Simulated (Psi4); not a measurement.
# MnH (SMILES [H][Mn]) at UPBE0/def2-SVP

We compute energy and gradient of MnH. The job is set up through a Python script.

The results are computed with Psi4 1.11.

1 further run of the same task is left out (it didn't finish).

## Step 1: The structure to begin with

The species is MnH (2 atoms), meant as a septet with charge 0. SMILES: `[H][Mn]`. Geometry: a GFN2-xTB relaxation, a rough one for these elements and not checked as a minimum.

Bond lengths: Mn1–H2 1.624 Å.

## Step 2: Energy and forces at UPBE0/def2-SVP

hmn.xyz reads:

```xyz
2
HMn
Mn     0.000300     0.005880    -0.812040
H     -0.000300    -0.005880     0.812040
```

run.py reads:

```python
import psi4

psi4.set_memory('1600 MB')
psi4.set_num_threads(1)
psi4.set_output_file('output.dat', False)

with open('hmn.xyz') as f:
    atoms = ''.join(f.readlines()[2:])
mol = psi4.geometry('0 7\n' + atoms + 'symmetry c1')

psi4.set_options({
    'basis': 'def2-SVP',
    'reference': 'uks',
    'puream': True,
    'e_convergence': 1e-09,
    'd_convergence': 1e-08,
    'scf_type': 'pk',
    'dft_radial_points': 99,
    'dft_spherical_points': 590,
    'maxiter': 200,
})

e, wfn = psi4.gradient('pbe0', return_wfn=True)
psi4.oeprop(wfn, 'LOWDIN_CHARGES', 'WIBERG_LOWDIN_INDICES', 'QUADRUPOLE', title='PBE0')
print('gradient / Eh bohr^-1')
print(e.np.round(6))
print(f'energy = {wfn.energy():.10f} Eh')
```

Started as:

```console
$ python run.py
```

output.dat:

```text
[...]
  Running in c1 symmetry.
[...]
  Nuclear repulsion =    8.145585532854618
[...]
  Multiplicity = 7
[...]
  Nalpha       = 16
  Nbeta        = 10
[...]
    Number of basis functions: 36
[...]
   @UKS iter   1: -1150.56365810206466   -4.75535e-01   2.70563e-02 DIIS/ADIIS
[...]
   @UKS iter  13: -1151.16357639003741   -1.13687e-12   1.76205e-09 DIIS
[...]
   @S^2 Observed:                1.200236836E+01
[...]
    Orbital Energies [Eh]
    ---------------------
    Alpha Occupied:
       1A   -235.777899     2A    -27.490717     3A    -23.535180
       4A    -23.535180     5A    -23.532711     6A     -3.354060
       7A     -2.210605     8A     -2.210605     9A     -2.200806
      10A     -0.394386    11A     -0.383315    12A     -0.383315
      13A     -0.376046    14A     -0.376046    15A     -0.282811
      16A     -0.158869
    Alpha Virtual:
      17A      0.008259    18A      0.008259    19A      0.051973
      20A      0.181038    21A      0.530614    22A      0.818098
      23A      0.818098    24A      0.844937    25A      0.844937
[...]
  @UKS Final Energy: -1151.16357639003741
   => Energetics <=
    Nuclear Repulsion Energy =              8.1455855328546178
    One-Electron Energy =               -1601.8868477803605401
    Two-Electron Energy =                 482.0287407724428022
    DFT Exchange-Correlation Energy =     -39.4510549149743071
    Empirical Dispersion Energy =           0.0000000000000000
    VV10 Nonlocal Energy =                  0.0000000000000000
    Total Energy =                      -1151.1635763900374059
[...]
  -Total Gradient:
     Atom            X                  Y                   Z
    ------   -----------------  -----------------  -----------------
       1       -0.000000000000    -0.000000000000     0.025021459534
       2        0.000000000000     0.000000000000    -0.025021987908
[...]
 Multipole Moments:
 ------------------------------------------------------------------------------------
     Multipole            Electronic (a.u.)      Nuclear  (a.u.)        Total (a.u.)
 ------------------------------------------------------------------------------------
 L = 1.  Multiply by 2.5417464519 to convert [e a0] to [Debye]
 Dipole X            :         -0.0000000            0.0000000           -0.0000000
 Dipole Y            :         -0.0000000            0.0000000           -0.0000000
 Dipole Z            :         -2.2416384            1.6316460           -0.6099924
 Magnitude           :                                                    0.6099924
 L = 2.  Multiply by 1.3450342976 to convert [e a0^2] to [Debye ang]
 Quadrupole XX       :        -12.0430143            0.0000000          -12.0430143
 Quadrupole XY       :          0.0000000            0.0000000            0.0000000
[...]
```

On the terminal:

```text
gradient / Eh bohr^-1
[[-0.       -0.        0.025021]
 [ 0.        0.       -0.025022]]
energy = -1151.1635763900 Eh
```

Wall time 4.2 s (1 thread of Intel Xeon 6975P-C (Granite Rapids), shared host); peak memory 0.32 GiB.

## Step 3: What came out

At UPBE0/def2-SVP:

| quantity | value |
| --- | --- |
| total energy | -1151.16358 Eh |
| dipole moment | 1.55 D |
| HOMO energy (highest over α and β) | -4.32 eV |
| LUMO energy (lowest over α and β) | -1.77 eV |
| ⟨S²⟩ | 12.002 |
| largest force on an atom | 1.287 eV/Å |

The largest force is 1.29 eV/Å: the shape isn't a stationary point for this species at this level.
